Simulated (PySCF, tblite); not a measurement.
# C₈H₁₈NO radical, a radical with neighbours: infrared bands and interaction energy, part 4 of 4

tblite 0.8.0 and PySCF 2.14.0. Atoms count from 0, parts from 1. Earlier steps stand in the parts before.

## 8. Interaction energy: minimum 2 of the search, PBE0-D3(BJ)/def2-SVP

The job: settings as JSON, then the geometry in Å.

```
{"job": {"kind": "inter", "xc": "PBE0", "basis": "def2-SVP", "disp": "d3bj"}, "charge": 0, "multiplicity": 2, "parts": [{"atoms": "0-17", "charge": 0, "multiplicity": 2}, {"atoms": "18-27", "charge": 0, "multiplicity": 1}]}
C     -1.136949    -0.778512    -0.741310
C     -0.172688     0.075493     0.079618
C      0.035259    -0.558497     1.456785
C     -0.723141     1.493558     0.233003
C      1.184032     0.135012    -0.646830
N      1.712631    -1.129166    -0.887442
H     -2.082956    -0.899104    -0.218220
H     -0.694130    -1.755775    -0.908934
H     -1.326337    -0.315057    -1.706834
H      0.691355     0.057427     2.070026
H     -0.915496    -0.669483     1.973807
H      0.490959    -1.537879     1.335283
H     -0.857466     1.956730    -0.742354
H     -0.043666     2.109492     0.820582
H     -1.685151     1.471627     0.740296
H      1.881487     0.803974    -0.104264
H      1.025827     0.649560    -1.618852
H      2.682970    -1.071258    -1.189148
C      2.364872     3.345698    -4.627019
C      1.479459     3.147338    -3.424844
C      1.328260     4.363416    -2.548249
O      0.934982     2.098779    -3.181925
H      2.074326     4.242996    -5.167576
H      3.393471     3.472864    -4.293952
H      2.309930     2.482498    -5.284733
H      2.299868     4.801394    -2.334634
H      0.825086     4.103340    -1.620653
H      0.733111     5.107111    -3.075438
```

Level: PBE0-D3(BJ)/def2-SVP interaction energy, counterpoise and uncorrected, gas phase.

Log:

```text
part 1, own basis, geometry of the cluster
coarse grid: 13936 points
cycle   1  E = -251.8661547495  dE =  3.781e-01  |g| = 3.027e-01  |ddm| = 2.894e+00
cycle   2  E = -251.8641938127  dE =  1.961e-03  |g| = 3.315e-01  |ddm| = 8.109e-01
cycle   3  E = -251.9221770408  dE = -5.798e-02  |g| = 2.757e-02  |ddm| = 4.321e-01
cycle   4  E = -251.9225467704  dE = -3.697e-04  |g| = 1.883e-02  |ddm| = 4.961e-02
cycle   5  E = -251.9227283856  dE = -1.816e-04  |g| = 4.293e-03  |ddm| = 2.428e-02
cycle   6  E = -251.9227414796  dE = -1.309e-05  |g| = 1.064e-03  |ddm| = 6.464e-03
cycle   7  E = -251.9227423475  dE = -8.679e-07  |g| = 6.111e-04  |ddm| = 2.131e-03
final grid: 131496 points
cycle   8  E = -251.9574330613  dE = -4.901e-05  |g| = 6.555e-03  |ddm| = 2.896e-02
cycle   9  E = -251.9574254988  dE =  7.563e-06  |g| = 7.619e-03  |ddm| = 1.591e-02
cycle  10  E = -251.9574562511  dE = -3.075e-05  |g| = 4.866e-04  |ddm| = 8.896e-03
cycle  11  E = -251.9574563540  dE = -1.029e-07  |g| = 1.464e-04  |ddm| = 6.349e-04
cycle  12  E = -251.9574563649  dE = -1.091e-08  |g| = 2.953e-05  |ddm| = 1.613e-04
cycle  13  E = -251.9574563656  dE = -7.045e-10  |g| = 1.340e-05  |ddm| = 7.436e-05
converged SCF energy = -251.9574563656

part 2, own basis, geometry of the cluster
coarse grid: 8064 points
cycle   1  E = -192.6239057797  dE =  4.024e-01  |g| = 7.738e-01  |ddm| = 3.090e+00
cycle   2  E = -192.2619415273  dE =  3.620e-01  |g| = 1.555e+00  |ddm| = 3.657e+00
cycle   3  E = -192.7460352095  dE = -4.841e-01  |g| = 1.469e-01  |ddm| = 2.874e+00
cycle   4  E = -192.7510969709  dE = -5.062e-03  |g| = 4.503e-02  |ddm| = 1.713e-01
cycle   5  E = -192.7515751639  dE = -4.782e-04  |g| = 5.811e-03  |ddm| = 4.273e-02
cycle   6  E = -192.7515811924  dE = -6.029e-06  |g| = 2.241e-03  |ddm| = 5.761e-03
final grid: 77064 points
cycle   7  E = -192.7852659742  dE = -1.370e-07  |g| = 1.248e-02  |ddm| = 2.316e-02
cycle   8  E = -192.7851803587  dE =  8.562e-05  |g| = 2.428e-02  |ddm| = 3.380e-02
cycle   9  E = -192.7852973433  dE = -1.170e-04  |g| = 1.716e-03  |ddm| = 2.418e-02
cycle  10  E = -192.7852980010  dE = -6.577e-07  |g| = 8.308e-05  |ddm| = 1.610e-03
cycle  11  E = -192.7852980027  dE = -1.741e-09  |g| = 2.578e-05  |ddm| = 1.977e-04
cycle  12  E = -192.7852980029  dE = -1.744e-10  |g| = 6.927e-06  |ddm| = 5.571e-05
converged SCF energy = -192.7852980029

part 1, own basis, relaxed alone: E = -251.9578807831 (as before)

part 2, own basis, relaxed alone: E = -192.7852619478 (as before)

cluster
final grid: 208560 points
cycle   1  E = -444.7459083618  dE = -5.488e-03  |g| = 1.739e-02  |ddm| = 4.592e-01
cycle   2  E = -444.7458986882  dE =  9.674e-06  |g| = 2.172e-02  |ddm| = 7.520e-02
cycle   3  E = -444.7460980608  dE = -1.994e-04  |g| = 6.106e-03  |ddm| = 3.404e-02
cycle   4  E = -444.7461125923  dE = -1.453e-05  |g| = 1.714e-03  |ddm| = 6.595e-03
cycle   5  E = -444.7461142889  dE = -1.697e-06  |g| = 6.199e-04  |ddm| = 2.711e-03
cycle   6  E = -444.7461147206  dE = -4.317e-07  |g| = 2.577e-04  |ddm| = 1.320e-03
cycle   7  E = -444.7461149127  dE = -1.921e-07  |g| = 1.632e-04  |ddm| = 1.020e-03
cycle   8  E = -444.7461150085  dE = -9.582e-08  |g| = 6.165e-05  |ddm| = 1.007e-03
cycle   9  E = -444.7461150198  dE = -1.129e-08  |g| = 2.364e-05  |ddm| = 3.713e-04
cycle  10  E = -444.7461150205  dE = -7.664e-10  |g| = 1.101e-05  |ddm| = 8.396e-05
converged SCF energy = -444.7461150205

part 1 in the basis of the cluster
final grid: 208560 points
cycle   1  E = -251.9577302332  dE = -2.758e-04  |g| = 1.006e-03  |ddm| = 9.075e-02
cycle   2  E = -251.9577317787  dE = -1.545e-06  |g| = 3.641e-04  |ddm| = 5.275e-03
cycle   3  E = -251.9577318131  dE = -3.440e-08  |g| = 3.018e-04  |ddm| = 8.447e-04
cycle   4  E = -251.9577318610  dE = -4.796e-08  |g| = 3.401e-05  |ddm| = 3.939e-04
cycle   5  E = -251.9577318618  dE = -7.271e-10  |g| = 1.072e-05  |ddm| = 5.032e-05
converged SCF energy = -251.9577318618

part 2 in the basis of the cluster
final grid: 208560 points
cycle   1  E = -192.7879069346  dE = -2.604e-03  |g| = 1.179e-02  |ddm| = 4.341e-01
cycle   2  E = -192.7879026130  dE =  4.322e-06  |g| = 1.674e-02  |ddm| = 4.901e-02
cycle   3  E = -192.7879545614  dE = -5.195e-05  |g| = 3.769e-03  |ddm| = 2.231e-02
cycle   4  E = -192.7879571768  dE = -2.615e-06  |g| = 1.286e-03  |ddm| = 4.053e-03
cycle   5  E = -192.7879576020  dE = -4.252e-07  |g| = 5.962e-05  |ddm| = 1.716e-03
cycle   6  E = -192.7879576028  dE = -8.259e-10  |g| = 2.204e-05  |ddm| = 1.158e-04
converged SCF energy = -192.7879576028

Interaction energy (kcal/mol)
  counterpoise       -1.807
  uncorrected        -3.647
  dispersion part    -1.540
  deformation         0.239
  binding            -1.568

Decomposition of the uncorrected value (kcal/mol)
  electrostatic      -2.748
  Pauli               4.214
  orbital            -3.573
  dispersion         -1.540

Charge of each part in the cluster: -0.015 0.015
```

Run time: 2.9 min. Hardware: 1 thread of Arm Neoverse N1, shared host; peak memory 0.87 GiB.

Counterpoise interaction energy: -1.81 kcal/mol.

## 9. Interaction energy: minimum 3 of the search, PBE0-D3(BJ)/def2-SVP

The job: settings as JSON, then the geometry in Å.

```
{"job": {"kind": "inter", "xc": "PBE0", "basis": "def2-SVP", "disp": "d3bj"}, "charge": 0, "multiplicity": 2, "parts": [{"atoms": "0-17", "charge": 0, "multiplicity": 2}, {"atoms": "18-27", "charge": 0, "multiplicity": 1}]}
C     -1.129405    -0.787048    -0.719976
C     -0.171807     0.075177     0.104501
C      0.033205    -0.551564     1.482285
C     -0.732287     1.490614     0.245493
C      1.175558     0.125012    -0.652073
N      1.796079    -1.123136    -0.712274
H     -2.091898    -0.877690    -0.221548
H     -0.699493    -1.777377    -0.848764
H     -1.287666    -0.349018    -1.703718
H      0.661157     0.082463     2.105120
H     -0.922349    -0.690205     1.983738
H      0.520267    -1.515712     1.370550
H     -0.844851     1.961951    -0.729170
H     -0.075946     2.111853     0.852486
H     -1.708767     1.458483     0.724173
H      1.843868     0.807201    -0.090511
H      1.042844     0.599324    -1.640594
H      2.407356    -1.173396    -1.525085
C      5.381030     0.372705    -4.426212
C      4.620210    -0.079464    -3.207320
C      5.475974    -0.349482    -1.996990
O      3.422142    -0.210665    -3.204081
H      6.043442     1.196654    -4.173429
H      5.990783    -0.451979    -4.790174
H      4.692011     0.676719    -5.209500
H      6.338173    -0.952855    -2.269084
H      4.899451    -0.849750    -1.222367
H      5.841866     0.598913    -1.606739
```

Level: PBE0-D3(BJ)/def2-SVP interaction energy, counterpoise and uncorrected, gas phase.

Log:

```text
part 1, own basis, geometry of the cluster
coarse grid: 13936 points
cycle   1  E = -251.8664565875  dE =  3.703e-01  |g| = 2.996e-01  |ddm| = 2.892e+00
cycle   2  E = -251.8658941393  dE =  5.624e-04  |g| = 3.243e-01  |ddm| = 7.802e-01
cycle   3  E = -251.9213484085  dE = -5.545e-02  |g| = 2.723e-02  |ddm| = 4.160e-01
cycle   4  E = -251.9217197040  dE = -3.713e-04  |g| = 1.848e-02  |ddm| = 5.051e-02
cycle   5  E = -251.9218967862  dE = -1.771e-04  |g| = 4.462e-03  |ddm| = 2.406e-02
cycle   6  E = -251.9219106897  dE = -1.390e-05  |g| = 1.124e-03  |ddm| = 6.805e-03
cycle   7  E = -251.9219115538  dE = -8.641e-07  |g| = 7.194e-04  |ddm| = 2.196e-03
final grid: 131496 points
cycle   8  E = -251.9565944378  dE = -5.004e-05  |g| = 6.614e-03  |ddm| = 2.964e-02
cycle   9  E = -251.9565865404  dE =  7.897e-06  |g| = 7.709e-03  |ddm| = 1.598e-02
cycle  10  E = -251.9566180575  dE = -3.152e-05  |g| = 5.186e-04  |ddm| = 8.921e-03
cycle  11  E = -251.9566181749  dE = -1.174e-07  |g| = 1.497e-04  |ddm| = 6.702e-04
cycle  12  E = -251.9566181864  dE = -1.145e-08  |g| = 3.134e-05  |ddm| = 1.710e-04
cycle  13  E = -251.9566181871  dE = -7.283e-10  |g| = 1.511e-05  |ddm| = 7.834e-05
converged SCF energy = -251.9566181871

part 2, own basis, geometry of the cluster
coarse grid: 8064 points
cycle   1  E = -192.6237333011  dE =  4.040e-01  |g| = 7.732e-01  |ddm| = 3.091e+00
cycle   2  E = -192.2639398997  dE =  3.598e-01  |g| = 1.551e+00  |ddm| = 3.645e+00
cycle   3  E = -192.7456495783  dE = -4.817e-01  |g| = 1.466e-01  |ddm| = 2.864e+00
cycle   4  E = -192.7506959700  dE = -5.046e-03  |g| = 4.485e-02  |ddm| = 1.709e-01
cycle   5  E = -192.7511706062  dE = -4.746e-04  |g| = 5.778e-03  |ddm| = 4.259e-02
cycle   6  E = -192.7511765671  dE = -5.961e-06  |g| = 2.229e-03  |ddm| = 5.736e-03
final grid: 77064 points
cycle   7  E = -192.7852473413  dE =  1.053e-06  |g| = 1.251e-02  |ddm| = 1.954e-02
cycle   8  E = -192.7851615746  dE =  8.577e-05  |g| = 2.432e-02  |ddm| = 3.384e-02
cycle   9  E = -192.7852787148  dE = -1.171e-04  |g| = 1.682e-03  |ddm| = 2.418e-02
cycle  10  E = -192.7852793478  dE = -6.330e-07  |g| = 8.802e-05  |ddm| = 1.588e-03
cycle  11  E = -192.7852793498  dE = -2.000e-09  |g| = 2.541e-05  |ddm| = 2.094e-04
cycle  12  E = -192.7852793499  dE = -1.722e-10  |g| = 6.923e-06  |ddm| = 5.292e-05
converged SCF energy = -192.7852793499

part 1, own basis, relaxed alone: E = -251.9578807831 (as before)

part 2, own basis, relaxed alone: E = -192.7852619478 (as before)

cluster
final grid: 208560 points
cycle   1  E = -444.7492258525  dE = -5.954e-03  |g| = 1.155e-02  |ddm| = 4.361e-01
cycle   2  E = -444.7493011704  dE = -7.532e-05  |g| = 9.085e-03  |ddm| = 4.731e-02
cycle   3  E = -444.7493371771  dE = -3.601e-05  |g| = 3.633e-03  |ddm| = 1.246e-02
cycle   4  E = -444.7493415105  dE = -4.333e-06  |g| = 1.800e-03  |ddm| = 4.769e-03
cycle   5  E = -444.7493427909  dE = -1.280e-06  |g| = 4.730e-04  |ddm| = 2.658e-03
cycle   6  E = -444.7493429093  dE = -1.185e-07  |g| = 9.780e-05  |ddm| = 6.611e-04
cycle   7  E = -444.7493429269  dE = -1.761e-08  |g| = 6.203e-05  |ddm| = 2.689e-04
cycle   8  E = -444.7493429394  dE = -1.250e-08  |g| = 3.358e-05  |ddm| = 2.995e-04
cycle   9  E = -444.7493429438  dE = -4.336e-09  |g| = 1.328e-05  |ddm| = 2.164e-04
cycle  10  E = -444.7493429444  dE = -6.174e-10  |g| = 5.928e-06  |ddm| = 9.347e-05
converged SCF energy = -444.7493429444

part 1 in the basis of the cluster
final grid: 208560 points
cycle   1  E = -251.9575196938  dE = -9.038e-04  |g| = 3.011e-03  |ddm| = 1.699e-01
cycle   2  E = -251.9575271304  dE = -7.437e-06  |g| = 2.520e-03  |ddm| = 1.537e-02
cycle   3  E = -251.9575300267  dE = -2.896e-06  |g| = 6.463e-04  |ddm| = 4.600e-03
cycle   4  E = -251.9575302536  dE = -2.269e-07  |g| = 1.249e-04  |ddm| = 1.171e-03
cycle   5  E = -251.9575302615  dE = -7.875e-09  |g| = 3.837e-05  |ddm| = 1.831e-04
cycle   6  E = -251.9575302625  dE = -1.043e-09  |g| = 1.256e-05  |ddm| = 6.458e-05
cycle   7  E = -251.9575302626  dE = -1.149e-10  |g| = 5.907e-06  |ddm| = 2.578e-05
converged SCF energy = -251.9575302626

part 2 in the basis of the cluster
final grid: 208560 points
cycle   1  E = -192.7877066014  dE = -2.426e-03  |g| = 1.157e-02  |ddm| = 3.700e-01
cycle   2  E = -192.7877098626  dE = -3.261e-06  |g| = 1.566e-02  |ddm| = 4.650e-02
cycle   3  E = -192.7877549119  dE = -4.505e-05  |g| = 4.009e-03  |ddm| = 2.072e-02
cycle   4  E = -192.7877578917  dE = -2.980e-06  |g| = 1.300e-03  |ddm| = 4.232e-03
cycle   5  E = -192.7877583287  dE = -4.370e-07  |g| = 6.861e-05  |ddm| = 1.744e-03
cycle   6  E = -192.7877583299  dE = -1.183e-09  |g| = 2.403e-05  |ddm| = 1.391e-04
cycle   7  E = -192.7877583300  dE = -1.334e-10  |g| = 9.095e-06  |ddm| = 3.498e-05
converged SCF energy = -192.7877583300

Interaction energy (kcal/mol)
  counterpoise       -3.833
  uncorrected        -5.962
  dispersion part    -1.289
  deformation         0.773
  binding            -3.061

Decomposition of the uncorrected value (kcal/mol)
  electrostatic      -3.895
  Pauli               3.032
  orbital            -3.810
  dispersion         -1.289

Charge of each part in the cluster: -0.013 0.013
```

Run time: 2.9 min. Hardware: 1 thread of Arm Neoverse N1, shared host; peak memory 0.87 GiB.

Counterpoise interaction energy: -3.83 kcal/mol.

## 10. Side by side

Energies in kcal/mol, with wall time:

```tsv
run	counterpoise	BSSE	electrostatic	Pauli	orbital	dispersion	time
PBE0-D3(BJ)/def2-SVP	-2.43	3.04	-11.53	20.78	-11.41	-3.30	3.9 min
B3LYP-D3(BJ)/def2-SVP	-2.35	3.58	-11.68	23.11	-12.18	-5.19	3.9 min
B3LYP-D4/6-31++G**	-2.13	0.61	-15.27	27.51	-10.08	-4.91	7.7 min
B3LYP/6-31+G*	3.08	0.64	-15.25	27.46	-9.77	–	3.6 min
minimum 2 of the search, PBE0-D3(BJ)/def2-SVP	-1.81	1.84	-2.75	4.21	-3.57	-1.54	2.9 min
minimum 3 of the search, PBE0-D3(BJ)/def2-SVP	-3.83	2.13	-3.90	3.03	-3.81	-1.29	2.9 min
```

## 11. Results

This closing draws on all 4 parts.

| quantity | value |
| --- | --- |
| binding energy (GFN2-xTB) | -7.19 kcal/mol |
| strongest single infrared mode (GFN2-xTB) | 1734 cm⁻¹ |
| interaction energy, counterpoise (PBE0-D3(BJ)/def2-SVP) | -2.43 kcal/mol |
| superposition error | 3.04 kcal/mol |
| binding energy (with deformation) | -0.83 kcal/mol |
| ΔG of binding, 298 K, 1 atm (xTB thermal terms) | +12.6 kcal/mol |
| range of the interaction energy over the runs of this table | -3.83 to 3.08 kcal/mol |

In the structure that the search hands on, at its xTB geometry, the leading contact, judged by the atoms' radii, is H23···N5 (weak hydrogen bond, 1.81 Å). Further contacts there: H15···O21 (weak hydrogen bond, 2.21 Å). No mode is imaginary at GFN2-xTB; the softest lies at 28 cm⁻¹. The attractive terms split as electrostatic 44 %, orbital 43 %, dispersion 13 %, against 20.78 kcal/mol of Pauli repulsion. The terms sum to the uncorrected energy, so the orbital term holds the superposition error. The superposition error is 125 % of the corrected value, so this basis is small for the task. With harmonic xTB thermal terms the free energy of binding in the gas phase is about +12.6 kcal/mol; soft modes make that rough. It rests on this geometry; another minimum binds 2.24 kcal/mol more strongly at the same level. The geometry is that of tight binding, not a minimum at this level, so the binding values are rough. The interaction energy runs from -3.83 (minimum 3 of the search, PBE0-D3(BJ)/def2-SVP) to 3.08 kcal/mol (B3LYP/6-31+G*). Some runs hold a dispersion term and some don't.
